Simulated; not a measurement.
# Li3WS4: one candidate of a structure search, part 2 of 3

Aim: relax a trial structure of Li3WS4 and see where it ends.

DFT PBE, scalar-relativistic, plane waves, PAW. Earlier steps stand in the parts before.

**3. Coarse relaxation**

File input.yaml:

```yaml
crystal:
  lattice:
    - [-3.43222085, 3.43222085, 3.43222085]
    - [3.43222085, -3.43222085, 3.43222085]
    - [3.43222085, 3.43222085, -3.43222085]
  atoms:
    - { symbol: Li, position: [0.0, 0.5, 0.5] }
    - { symbol: Li, position: [0.5, 0.0, 0.5] }
    - { symbol: Li, position: [0.5, 0.5, 0.0] }
    - { symbol: W, position: [0.0, 0.0, 0.0] }
    - { symbol: S, position: [0.5, 0.5, 0.5] }
    - { symbol: S, position: [0.0, 0.0, 0.5] }
    - { symbol: S, position: [0.0, 0.5, 0.0] }
    - { symbol: S, position: [0.5, 0.0, 0.0] }
basis:
  ecutwfc: 420
kpoints:
  mp_grid: { grid: [4, 4, 4] }
hamiltonian:
  xc: pbe
scf:
  occupations: { method: gaussian, width: 0.1 }
  lower_state_search: "off"
output:
  forces: true
  stress: true
  eigenvalues: true
relax:
  adjacent_minimum: "off"
  f_tol: 0.04
  max_steps: 70
  cell: { stress_tol: 0.4 }
```

Launch:

```sh
$ dft run input.yaml --threads 1 --pin off --max-ram 2048MiB --backend cpu --events-out ev --progress --plain --runs-dir out
```

The log of the run:

```text
Warning: RAYON_NUM_THREADS=1 ignored (pool sized by the plan → 1); use --threads N
Engine: dft, x86_64-unknown-linux-gnu
Pseudopotentials: kind: paw
Pseudopotential: Li, paw, valence charge 3, recommended cutoff 420 eV (normal), Li.paw
Pseudopotential: W, paw, valence charge 14, recommended cutoff 420 eV (normal), W.paw
Pseudopotential: S, paw, valence charge 6, recommended cutoff 420 eV (normal), S.paw
Functional definition: PBE
  parameter kappa = 0.804
  parameter beta = 0.06672455060314922
  exchange = pbe_x(kappa = kappa, mu = beta*pi^2/3)
  correlation = pbe_c(beta = beta)
Crystal: 8 atoms, lattice volume = 161.728 Å³
Basis set: ecut = 420 eV, 3103 PW (Γ), exchange–correlation on 80×80×80 points (8 copies of the dense FFT grid, shifted against one another)
Bands: 32, of which v1, the nominal top of the filled ones, is band 24 counted from 1 (23 counted from 0)
Symmetry: 48 space group operations
Space group: Im-3m (ITA 229), of the structure as read, at distance tolerance 5.4e-5 Å
k-points: 8 of 64
Non-local potential: Li, projectors of the file, l = 0: 3, l = 1: 2, l = 2: 1
Non-local potential: W, projectors of the file, l = 0: 3, l = 1: 2, l = 2: 2, l = 3: 1
Non-local potential: S, projectors of the file, l = 0: 2, l = 1: 2, l = 2: 2
PAW form: soft (Blöchl's): semilocal exchange-correlation on the pseudo side does not see the compensation charge
PAW one-centre angular grid: Li, 110 points (default); XC on 64 Gauss nodes
PAW one-centre angular grid: W, 590 points (default); XC on 64 Gauss nodes
PAW one-centre angular grid: S, 110 points (default); XC on 64 Gauss nodes
Initial density: superposition of atomic densities (neutral atoms: chi_scale 0, normalization atom), corrected by the library's trained network
Initial wavefunctions: pseudopotential atomic-orbital guess
Functional: x = pbe(κ = 0.804, μ = 0.2195149727645171), c = pbe(β = 0.06672455060314922)
SCF iter   1: F=—  HF=-14606.889705 eV  |F-HF|=—  |Δ(HF+E_count)|=         —  Δρ=8.18e-3  dr2=2.19e-1  ethr=1.77e-3  ⟨swp⟩=6.4  Hψ=1141  notcnv=0
preconditioner: auto → Kerker (q_TF=auto, 2.220 Å⁻¹)  [metal: Δε(μ)=0.050 eV  Ē_g=7.067 eV  σ=0.100 eV  W_gap=0.26  n_scr=18 (ndim 8)  ℏωp=16.8 eV  f_vac=0.000  D(μ)=9.36/eV (n_scr^D=86)]
SCF iter   2: F=—  HF=-14606.881199 eV  |F-HF|=—  |Δ(HF+E_count)|=   8.51e-3  Δρ=4.29e-3  dr2=4.11e-2  ethr=4.67e-4  ⟨swp⟩=1.0  Hψ=320  notcnv=0
SCF iter   3: F=—  HF=-14606.880742 eV  |F-HF|=—  |Δ(HF+E_count)|=   4.57e-4  Δρ=8.81e-4  dr2=1.75e-3  ethr=8.74e-5  ⟨swp⟩=1.0  Hψ=242  notcnv=0
SCF iter   4: F=—  HF=-14606.880835 eV  |F-HF|=—  |Δ(HF+E_count)|=   9.26e-5  Δρ=2.68e-4  dr2=3.55e-4  ethr=3.72e-6  ⟨swp⟩=1.4  Hψ=247  notcnv=0
SCF iter   5: F=—  HF=-14606.880827 eV  |F-HF|=—  |Δ(HF+E_count)|=   8.20e-6  Δρ=8.13e-5  dr2=2.82e-5  ethr=7.54e-7  ⟨swp⟩=1.0  Hψ=242  notcnv=0
SCF iter   6: F=—  HF=-14606.880678 eV  |F-HF|=—  |Δ(HF+E_count)|=   1.49e-4  Δρ=1.40e-5  dr2=8.37e-7  ethr=6.01e-8  ⟨swp⟩=1.0  Hψ=242  notcnv=0
SCF iter   7: F=-14606.880678 eV  HF=-14606.880678 eV  |F-HF|=4.73e-10  |Δ(HF+E_count)|=   1.52e-8  Δρ=1.43e-6  dr2=6.63e-9  ethr=2.13e-10  ⟨swp⟩=8.4  Hψ=950  notcnv=0
SCF 1 converged in 7 iterations: F = -14606.880678 eV  dr2 = 6.63e-9
relax step   1: F+E_penalty+E_count = -14606.88067769 eV  Δ(F+E_penalty+E_count) = +0.000e0 eV  max|allowed force component| = 2.101e-29 eV/Å  Δτ_max = 0.0000 Å  P = -13.436 GPa  Ω = 161.728 Å³  (7 SCF iters, dr2 threshold 1.00e-7 eV, accepted)
Crystal: 8 atoms, lattice volume = 139.210 Å³
Basis set: ecut = 420 eV, 2731 PW (Γ), exchange–correlation on 80×80×80 points (8 copies of the dense FFT grid, shifted against one another)
Initial density: handed on by an earlier stage of this run
Initial wavefunctions: those handed on with the density
iter 1 solved again at ethr=6.74e-4 eV; its pass at ethr=3.10e-3 eV (dr2=3.17e-1 eV) is discarded
SCF iter   1: F=—  HF=-14608.618310 eV  |F-HF|=—  |Δ(HF+E_count)|=         —  Δρ=8.58e-3  dr2=3.19e-1  ethr=6.74e-4  ⟨swp⟩=1.1  Hψ=1250  notcnv=0
preconditioner: auto → Kerker (q_TF=auto, 2.277 Å⁻¹)  [metal: Δε(μ)=0.053 eV  Ē_g=7.739 eV  σ=0.100 eV  W_gap=0.28  n_scr=18 (ndim 8)  ℏωp=18.1 eV  f_vac=0.000  D(μ)=7.46/eV (n_scr^D=78)]
SCF iter   2: F=—  HF=-14608.596567 eV  |F-HF|=—  |Δ(HF+E_count)|=   2.17e-2  Δρ=4.25e-3  dr2=8.39e-2  ethr=6.74e-4  ⟨swp⟩=1.0  Hψ=256  notcnv=0
preconditioner: auto → Resta (q_TF=auto, 2.277 Å⁻¹)  ε∞=6.5  [insulator: Δε(μ)=0.099 eV  Ē_g=7.722 eV  σ=0.100 eV  W_gap=0.51  n_scr=18 (ndim 8)  ℏωp=18.1 eV  f_vac=0.000  D(μ)=8.88/eV (n_scr^D=86)  ε∞_Penn≈6.5]
SCF iter   3: F=—  HF=-14608.589173 eV  |F-HF|=—  |Δ(HF+E_count)|=   7.39e-3  Δρ=1.64e-3  dr2=8.52e-3  ethr=1.79e-4  ⟨swp⟩=1.0  Hψ=256  notcnv=0
SCF iter   4: F=—  HF=-14608.589240 eV  |F-HF|=—  |Δ(HF+E_count)|=   6.74e-5  Δρ=1.55e-3  dr2=1.03e-2  ethr=1.81e-5  ⟨swp⟩=1.0  Hψ=256  notcnv=0
SCF iter   5: F=—  HF=-14608.588772 eV  |F-HF|=—  |Δ(HF+E_count)|=   4.68e-4  Δρ=6.73e-4  dr2=1.95e-3  ethr=1.81e-5  ⟨swp⟩=1.0  Hψ=256  notcnv=0
SCF iter   6: F=—  HF=-14608.588670 eV  |F-HF|=—  |Δ(HF+E_count)|=   1.02e-4  Δρ=1.61e-4  dr2=1.11e-4  ethr=4.15e-6  ⟨swp⟩=1.0  Hψ=256  notcnv=0
SCF iter   7: F=—  HF=-14608.588680 eV  |F-HF|=—  |Δ(HF+E_count)|=   1.02e-5  Δρ=1.57e-5  dr2=1.07e-6  ethr=2.36e-7  ⟨swp⟩=1.0  Hψ=256  notcnv=0
SCF iter   8: F=-14608.588680 eV  HF=-14608.588680 eV  |F-HF|=4.02e-9  |Δ(HF+E_count)|=   3.44e-8  Δρ=1.99e-6  dr2=7.60e-9  ethr=1.70e-9  ⟨swp⟩=5.2  Hψ=887  notcnv=0
SCF 2 converged in 8 iterations: F = -14608.588680 eV  dr2 = 7.60e-9
relax step   2: F+E_penalty+E_count = -14608.58868000 eV  Δ(F+E_penalty+E_count) = -1.708e0 eV  max|allowed force component| = 6.060e-30 eV/Å  Δτ_max = 0.0000 Å  P = -10.180 GPa  Ω = 139.210 Å³  energy of the carried Pulay correction = +8.323e-4 eV  (8 SCF iters, dr2 threshold 8.00e-7 eV, accepted)
Crystal: 8 atoms, lattice volume = 118.885 Å³
Basis set: ecut = 420 eV, 2315 PW (Γ), exchange–correlation on 80×80×80 points (8 copies of the dense FFT grid, shifted against one another)
iter 1 solved again at ethr=2.56e-4 eV; its pass at ethr=3.10e-3 eV (dr2=1.21e-1 eV) is discarded
SCF iter   1: F=—  HF=-14609.445330 eV  |F-HF|=—  |Δ(HF+E_count)|=         —  Δρ=6.66e-3  dr2=1.22e-1  ethr=2.56e-4  ⟨swp⟩=1.5  Hψ=1246  notcnv=0
preconditioner: auto → Kerker (q_TF=auto, 2.337 Å⁻¹)  [metal: Δε(μ)=0.049 eV  Ē_g=8.514 eV  σ=0.100 eV  W_gap=0.27  n_scr=18 (ndim 8)  ℏωp=19.6 eV  f_vac=0.000  D(μ)=8.28/eV (n_scr^D=86)]
SCF iter   2: F=—  HF=-14609.433255 eV  |F-HF|=—  |Δ(HF+E_count)|=   1.21e-2  Δρ=3.62e-3  dr2=3.74e-2  ethr=2.56e-4  ⟨swp⟩=1.0  Hψ=256  notcnv=0
SCF iter   3: F=—  HF=-14609.428626 eV  |F-HF|=—  |Δ(HF+E_count)|=   4.63e-3  Δρ=7.19e-4  dr2=1.05e-3  ethr=7.96e-5  ⟨swp⟩=1.0  Hψ=256  notcnv=0
SCF iter   4: F=—  HF=-14609.428579 eV  |F-HF|=—  |Δ(HF+E_count)|=   4.67e-5  Δρ=4.45e-4  dr2=7.03e-4  ethr=2.23e-6  ⟨swp⟩=2.1  Hψ=400  notcnv=0
SCF iter   5: F=—  HF=-14609.428588 eV  |F-HF|=—  |Δ(HF+E_count)|=   9.05e-6  Δρ=9.67e-5  dr2=3.52e-5  ethr=1.50e-6  ⟨swp⟩=1.0  Hψ=256  notcnv=0
SCF iter   6: F=-14609.428585 eV  HF=-14609.428585 eV  |F-HF|=4.42e-8  |Δ(HF+E_count)|=   3.04e-6  Δρ=9.58e-6  dr2=1.95e-7  ethr=1.70e-9  ⟨swp⟩=5.2  Hψ=1089  notcnv=0
SCF 3 converged in 6 iterations: F = -14609.428585 eV  dr2 = 1.95e-7
relax step   3: F+E_penalty+E_count = -14609.42858533 eV  Δ(F+E_penalty+E_count) = -8.399e-1 eV  max|allowed force component| = 8.090e-30 eV/Å  Δτ_max = 0.0000 Å  P = -1.761 GPa  Ω = 118.885 Å³  energy of the carried Pulay correction = +1.699e-3 eV  (6 SCF iters, dr2 threshold 8.00e-7 eV, accepted)
Crystal: 8 atoms, lattice volume = 115.367 Å³
Basis set: ecut = 420 eV, 2243 PW (Γ), exchange–correlation on 80×80×80 points (8 copies of the dense FFT grid, shifted against one another)
iter 1 solved again at ethr=3.23e-6 eV; its pass at ethr=3.10e-3 eV (dr2=1.52e-3 eV) is discarded
SCF iter   1: F=—  HF=-14609.441971 eV  |F-HF|=—  |Δ(HF+E_count)|=         —  Δρ=1.10e-3  dr2=1.58e-3  ethr=3.23e-6  ⟨swp⟩=1.8  Hψ=1246  notcnv=0
preconditioner: auto → Kerker (q_TF=auto, 2.349 Å⁻¹)  [metal: Δε(μ)=0.031 eV  Ē_g=8.664 eV  σ=0.100 eV  W_gap=0.17  n_scr=18 (ndim 8)  ℏωp=19.9 eV  f_vac=0.000  D(μ)=10.07/eV (n_scr^D=134)]
SCF iter   2: F=—  HF=-14609.441697 eV  |F-HF|=—  |Δ(HF+E_count)|=   2.74e-4  Δρ=6.50e-4  dr2=6.27e-4  ethr=3.23e-6  ⟨swp⟩=1.0  Hψ=256  notcnv=0
SCF iter   3: F=—  HF=-14609.441634 eV  |F-HF|=—  |Δ(HF+E_count)|=   6.34e-5  Δρ=7.01e-5  dr2=8.55e-6  ethr=1.33e-6  ⟨swp⟩=1.0  Hψ=256  notcnv=0
iter 4 did not close the SCF: its close was put off for the readings that it lacked (scf_convergence_deferred on its scf_iter line)
SCF iter   4: F=-14609.441633 eV  HF=-14609.441633 eV  |F-HF|=6.17e-8  |Δ(HF+E_count)|=   9.44e-7  Δρ=1.93e-5  dr2=5.09e-7  ethr=1.82e-8  ⟨swp⟩=2.4  Hψ=418  notcnv=0
iter 5 did not close the SCF: its close was put off for the readings that it lacked (scf_convergence_deferred on its scf_iter line)
SCF iter   5: F=-14609.441633 eV  HF=-14609.441633 eV  |F-HF|=8.61e-8  |Δ(HF+E_count)|=   5.84e-8  Δρ=6.89e-6  dr2=1.15e-7  ethr=1.08e-9  ⟨swp⟩=2.0  Hψ=431  notcnv=0
SCF iter   6: F=-14609.441633 eV  HF=-14609.441633 eV  |F-HF|=4.72e-9  |Δ(HF+E_count)|=   6.12e-9  Δρ=1.70e-6  dr2=6.37e-9  ethr=2.44e-10  ⟨swp⟩=2.5  Hψ=712  notcnv=0
SCF 4 converged in 6 iterations: F = -14609.441633 eV  dr2 = 6.37e-9
relax step   4: F+E_penalty+E_count = -14609.44163316 eV  Δ(F+E_penalty+E_count) = -1.305e-2 eV  max|allowed force component| = 6.462e-30 eV/Å  Δτ_max = 0.0000 Å  P = +0.651 GPa  Ω = 115.367 Å³  energy of the carried Pulay correction = +1.862e-3 eV  (6 SCF iters, dr2 threshold 8.00e-7 eV, accepted)
Crystal: 8 atoms, lattice volume = 116.265 Å³
iter 1 solved again at ethr=1.76e-7 eV; its pass at ethr=3.10e-3 eV (dr2=8.25e-5 eV) is discarded
SCF iter   1: F=—  HF=-14609.443370 eV  |F-HF|=—  |Δ(HF+E_count)|=         —  Δρ=2.78e-4  dr2=8.42e-5  ethr=1.76e-7  ⟨swp⟩=2.4  Hψ=1221  notcnv=0
preconditioner: auto → Kerker (q_TF=auto, 2.346 Å⁻¹)  [metal: Δε(μ)=0.039 eV  Ē_g=8.623 eV  σ=0.100 eV  W_gap=0.21  n_scr=18 (ndim 8)  ℏωp=19.8 eV  f_vac=0.000  D(μ)=10.32/eV (n_scr^D=134)]
SCF iter   2: F=—  HF=-14609.443405 eV  |F-HF|=—  |Δ(HF+E_count)|=   3.52e-5  Δρ=1.65e-4  dr2=3.49e-5  ethr=1.76e-7  ⟨swp⟩=1.0  Hψ=256  notcnv=0
iter 3 did not close the SCF: its close was put off for the readings that it lacked (scf_convergence_deferred on its scf_iter line)
SCF iter   3: F=-14609.443398 eV  HF=-14609.443398 eV  |F-HF|=4.59e-7  |Δ(HF+E_count)|=   7.06e-6  Δρ=1.85e-5  dr2=7.12e-7  ethr=7.42e-8  ⟨swp⟩=1.0  Hψ=256  notcnv=0
iter 4 did not close the SCF: its close was put off for the readings that it lacked (scf_convergence_deferred on its scf_iter line)
SCF iter   4: F=-14609.443398 eV  HF=-14609.443398 eV  |F-HF|=1.20e-8  |Δ(HF+E_count)|=   1.47e-7  Δρ=6.20e-6  dr2=5.05e-8  ethr=1.51e-9  ⟨swp⟩=2.4  Hψ=420  notcnv=0
iter 5 did not close the SCF: its close was put off for the readings that it lacked (scf_convergence_deferred on its scf_iter line)
SCF iter   5: F=-14609.443398 eV  HF=-14609.443398 eV  |F-HF|=3.83e-9  |Δ(HF+E_count)|=   5.06e-9  Δρ=2.14e-6  dr2=9.05e-9  ethr=1.07e-10  ⟨swp⟩=1.0  Hψ=256  notcnv=0
SCF iter   6: F=-14609.443398 eV  HF=-14609.443398 eV  |F-HF|=8.73e-11  |Δ(HF+E_count)|=  7.79e-10  Δρ=3.21e-7  dr2=1.72e-10  ethr=1.93e-11  ⟨swp⟩=1.1  Hψ=746  notcnv=0
SCF 5 converged in 6 iterations: F = -14609.443398 eV  dr2 = 1.72e-10
relax step   5: F+E_penalty+E_count = -14609.44339793 eV  Δ(F+E_penalty+E_count) = -1.765e-3 eV  max|allowed force component| = 2.274e-29 eV/Å  Δτ_max = 0.0000 Å  P = -0.001 GPa  Ω = 116.265 Å³  energy of the carried Pulay correction = +1.820e-3 eV  (6 SCF iters, dr2 threshold 8.00e-7 eV, accepted)
Basis set: ecut = 420 eV, 2243 PW (Γ), exchange–correlation on 72×72×72 points (8 copies of the dense FFT grid, shifted against one another)
Initial wavefunctions: pseudopotential atomic-orbital guess (no wavefunctions were taken with the density)
iter 1 solved again at ethr=5.22e-8 eV; its pass at ethr=3.10e-3 eV (dr2=2.45e-5 eV) is discarded
SCF iter   1: F=—  HF=-14609.441729 eV  |F-HF|=—  |Δ(HF+E_count)|=         —  Δρ=1.94e-4  dr2=5.37e-6  ethr=5.22e-8  ⟨swp⟩=3.0  Hψ=1755  notcnv=0
preconditioner: auto → Kerker (q_TF=auto, 2.346 Å⁻¹)  [metal: Δε(μ)=0.039 eV  Ē_g=8.623 eV  σ=0.100 eV  W_gap=0.21  n_scr=18 (ndim 8)  ℏωp=19.8 eV  f_vac=0.000  D(μ)=10.28/eV (n_scr^D=134)]
SCF iter   2: F=—  HF=-14609.441474 eV  |F-HF|=—  |Δ(HF+E_count)|=   2.56e-4  Δρ=1.02e-4  dr2=1.46e-6  ethr=1.14e-8  ⟨swp⟩=2.4  Hψ=433  notcnv=0
SCF iter   3: F=—  HF=-14609.441479 eV  |F-HF|=—  |Δ(HF+E_count)|=   5.54e-6  Δρ=7.95e-6  dr2=1.40e-7  ethr=3.10e-9  ⟨swp⟩=2.5  Hψ=444  notcnv=0
iter 4 did not close the SCF: its close was put off for the readings that it lacked (scf_convergence_deferred on its scf_iter line)
SCF iter   4: F=-14609.441479 eV  HF=-14609.441479 eV  |F-HF|=1.60e-10  |Δ(HF+E_count)|=   4.44e-9  Δρ=1.05e-6  dr2=9.14e-10  ethr=2.98e-10  ⟨swp⟩=1.0  Hψ=256  notcnv=0
iter 5 did not close the SCF: its close was put off for the readings that it lacked (scf_convergence_deferred on its scf_iter line)
SCF iter   5: F=-14609.441479 eV  HF=-14609.441479 eV  |F-HF|=8.91e-11  |Δ(HF+E_count)|=  1.56e-10  Δρ=3.13e-7  dr2=1.68e-10  ethr=1.94e-12  ⟨swp⟩=2.5  Hψ=413  notcnv=0
SCF iter   6: F=-14609.441479 eV  HF=-14609.441479 eV  |F-HF|=1.82e-12  |Δ(HF+E_count)|=  1.09e-11  Δρ=5.43e-8  dr2=5.01e-12  ethr=1.00e-12  ⟨swp⟩=2.5  Hψ=623  notcnv=0
SCF 6 converged in 6 iterations: F = -14609.441479 eV  dr2 = 5.01e-12
relax step   6: F+E_penalty+E_count = -14609.44147925 eV  Δ(F+E_penalty+E_count) = +1.919e-3 eV  max|allowed force component| = 2.256e-29 eV/Å  Δτ_max = 0.0000 Å  P = -0.001 GPa  Ω = 116.265 Å³  stress off target by 1.08e-3 GPa  SCF on the basis re-selected at this cell (its energy is not comparable with the rows above)  (6 SCF iters)
basis re-selected at this cell: Δ(F+E_penalty+E_count) = +1.919e-3 eV, ΔP = +0.000 GPa vs the last step (what re-selecting the basis moved, of the pressure what is left beyond the Pulay correction that the steps carried, after the strain that the cell walked since its last selection, with what the two solves' SCF thresholds leave and, on support functions, any second-order correction that the steps lacked; it is no measure of the basis error at this ecutwfc). The dense FFT grid was sized anew with the basis: this SCF ran on 36×36×36 points, the steps before it on 40×40×40, so part of this shift can come from that change (see relax.cell in the input reference). This SCF's stress stands 1.08e-3 GPa from its target on what of the cell is left free (relax.cell.stress_tol is 4.00e-1 GPa) and its largest allowed force component is 2.26e-29 eV/Å (relax.f_tol is 4.00e-2 eV/Å): within both
SCF converged after 6 iterations
Free energy (F): -14609.441479 eV
Harris-Foulkes:  -14609.441479 eV  (|F-HF|=1.82e-12)
Internal energy: -14609.390075 eV  (E = F + TS)
E sigma→0 (E₀):  -14609.415777 eV
Entropy (-TS):   -0.051404 eV (-6.426 meV/atom)
Fermi energy:    8.873409 eV
--- Per-component energies (eV) ---
  E_band       = -423.928456
  E_kinetic    = 943.361222
  E_local      = -1803.969742  (includes V_loc(G=0)·N_el)
  E_nonlocal   = 17.498324
  E_hartree    = 616.412680
  E_xc         = -687.543180
  E_vxc        = -630.210309  (∫ρ·V_xc dr)
  E_paw        = -11026.859109  (= ΣΔE_a)
  E_vpaw       = -183.433243  (= ΣTr[D̂ρ^β])
  E_aug_tail   = -0.000017  (compensation charges beyond the density's cutoff)
  E_ewald      = -2668.290254
  E_smearing   = -0.051404  (= −TS)
  E_closure    = 0.000000  (closes the sum)
  Σ components = -14609.441479   (vs F -14609.441479, Δ=0.00e0)
--- Forces (eV/Å), atoms counted from 1 ---
  atom   1  Li    -0.00000000    -0.00000000     0.00000000
  atom   2  Li     0.00000000    -0.00000000     0.00000000
  atom   3  Li     0.00000000    -0.00000000    -0.00000000
  atom   4  W     -0.00000000     0.00000000    -0.00000000
  atom   5  S     -0.00000000    -0.00000000     0.00000000
  atom   6  S      0.00000000     0.00000000    -0.00000000
  atom   7  S      0.00000000    -0.00000000     0.00000000
  atom   8  S      0.00000000    -0.00000000    -0.00000000
  max |Σ_I F_I| component: 3.74e-29 eV/Å
--- Stress (GPa, compression-positive) ---
       -0.001077      -0.000000      -0.000000
       -0.000000      -0.001077      -0.000000
       -0.000000       0.000000      -0.001077
  P = ⅓ Tr σ = -0.0011 GPa (-0.011 kbar)
--- Band table (eV; the first three rows and the last of 8) ---
  k-point 0: bands = ["-66.2169", "-36.8449", "-36.8352", "-36.8352", "-30.3927", "-30.3927", "-30.3927", "-5.6756", "-3.2687", "-3.2687", "-3.2687", "3.6661", "3.6661", "3.6661", "3.9964", "3.9964", "3.9964", "7.1993", "7.1993", "8.0170", "8.0170", "8.0170", "8.8271", "8.8271", "8.8271", "9.0081", "9.4169", "9.9227", "9.9227", "13.0693", "13.0693", "14.1090"]
  k-point 1: bands = ["-66.2169", "-36.8436", "-36.8364", "-36.8352", "-30.3932", "-30.3930", "-30.3926", "-5.3613", "-3.6383", "-3.3619", "-3.2380", "3.0391", "3.7679", "3.8894", "4.1246", "4.1792", "4.7627", "6.3215", "6.5616", "6.8816", "8.1216", "8.2683", "8.4950", "8.5789", "9.0050", "9.1690", "9.4829", "11.3808", "11.4551", "13.7028", "13.7161", "15.0995"]
  k-point 2: bands = ["-66.2169", "-36.8416", "-36.8384", "-36.8353", "-30.3937", "-30.3933", "-30.3926", "-4.6927", "-4.3665", "-3.4495", "-3.2066", "2.5571", "3.8095", "4.1747", "4.4417", "4.7743", "5.2845", "5.6902", "6.1043", "6.5194", "6.8560", "8.5859", "8.7253", "8.8204", "8.8679", "8.9065", "9.0515", "13.2252", "13.9557", "14.3935", "14.8435", "15.2205"]
  k-point 7: bands = ["-66.2169", "-36.8414", "-36.8414", "-36.8324", "-30.3938", "-30.3938", "-30.3938", "-4.2482", "-4.2482", "-4.2482", "-1.9084", "1.2632", "2.6882", "2.6882", "3.6742", "3.6742", "3.6742", "7.7515", "7.7515", "7.7515", "9.1901", "9.1901", "9.1901", "9.2092", "9.2092", "11.7743", "11.7743", "11.7743", "13.2628", "13.2628", "13.2628", "14.7399"]
--- Relaxed structure (5 steps of the walk, 5 accepted, 1 SCFs on fresh bases) ---
  F+E_penalty+E_count = -14609.44147925 eV   max|allowed force component| = 2.256e-29 eV/Å   (the final SCF, on the basis selected at the relaxed cell)
  cell:  # Å, volume = 116.2652 Å³
    - [-3.0746567202370643, 3.0746567202370643, 3.0746567202370643]
    - [3.0746567202370643, -3.0746567202370643, 3.0746567202370643]
    - [3.0746567202370643, 3.0746567202370643, -3.0746567202370643]
  atoms:
    - { symbol: Li, position: [-4.1117615776969165e-34, 0.49999999999999994, 0.49999999999999994] }
    - { symbol: Li, position: [0.49999999999999994, 1.172602712754213e-34, 0.49999999999999994] }
    - { symbol: Li, position: [0.49999999999999994, 0.49999999999999994, 5.273432198922271e-34] }
    - { symbol: W, position: [2.462260177549925e-34, -7.898229234218297e-34, -5.400898288560796e-34] }
    - { symbol: S, position: [0.49999999999999994, 0.49999999999999994, 0.49999999999999994] }
    - { symbol: S, position: [0.0, 0.0, 0.49999999999999994] }
    - { symbol: S, position: [0.0, 0.49999999999999994, 0.0] }
    - { symbol: S, position: [0.49999999999999994, 0.0, 0.0] }
```

Wall time 22 s (1 thread of Intel Xeon Platinum 8259CL at 2.50GHz (Skylake/Cascade Lake), shared host); peak memory 0.55 GiB.

Step by step:

```csv
step,E - E(step 1) (eV/cell),largest force component (eV/Å),pressure (GPa),volume (Å³)
1,0.0000,0.0000,-13.44,161.73
2,-1.7080,0.0000,-10.18,139.21
3,-2.5479,0.0000,-1.76,118.89
4,-2.5610,0.0000,0.65,115.37
5,-2.5627,0.0000,0.00,116.27
6,-2.5608,0.0000,0.00,116.27
```

Step 1 is the start. Step 6 repeats the geometry before it on a plane-wave basis chosen anew for that cell, so its energy need not be comparable with the rows above.

Lengths and angles in the start's conventional setting:

|  | before | after | change |
| --- | --- | --- | --- |
| a (Å) | 6.864 | 6.149 | -10.4 % |
| b (Å) | 6.864 | 6.149 | -10.4 % |
| c (Å) | 6.864 | 6.149 | -10.4 % |
| volume (Å³/atom) | 20.22 | 14.53 | -28.1 % |
| shortest distance (Å) | 2.972 | 2.663 | -10.4 % |
| space group (0.01 Å) | Im-3m | Im-3m | same |

Forces and stress were held to the start's 48 operations: a distortion of lower symmetry was not tested.

(Part 2 of 3 ends here.)
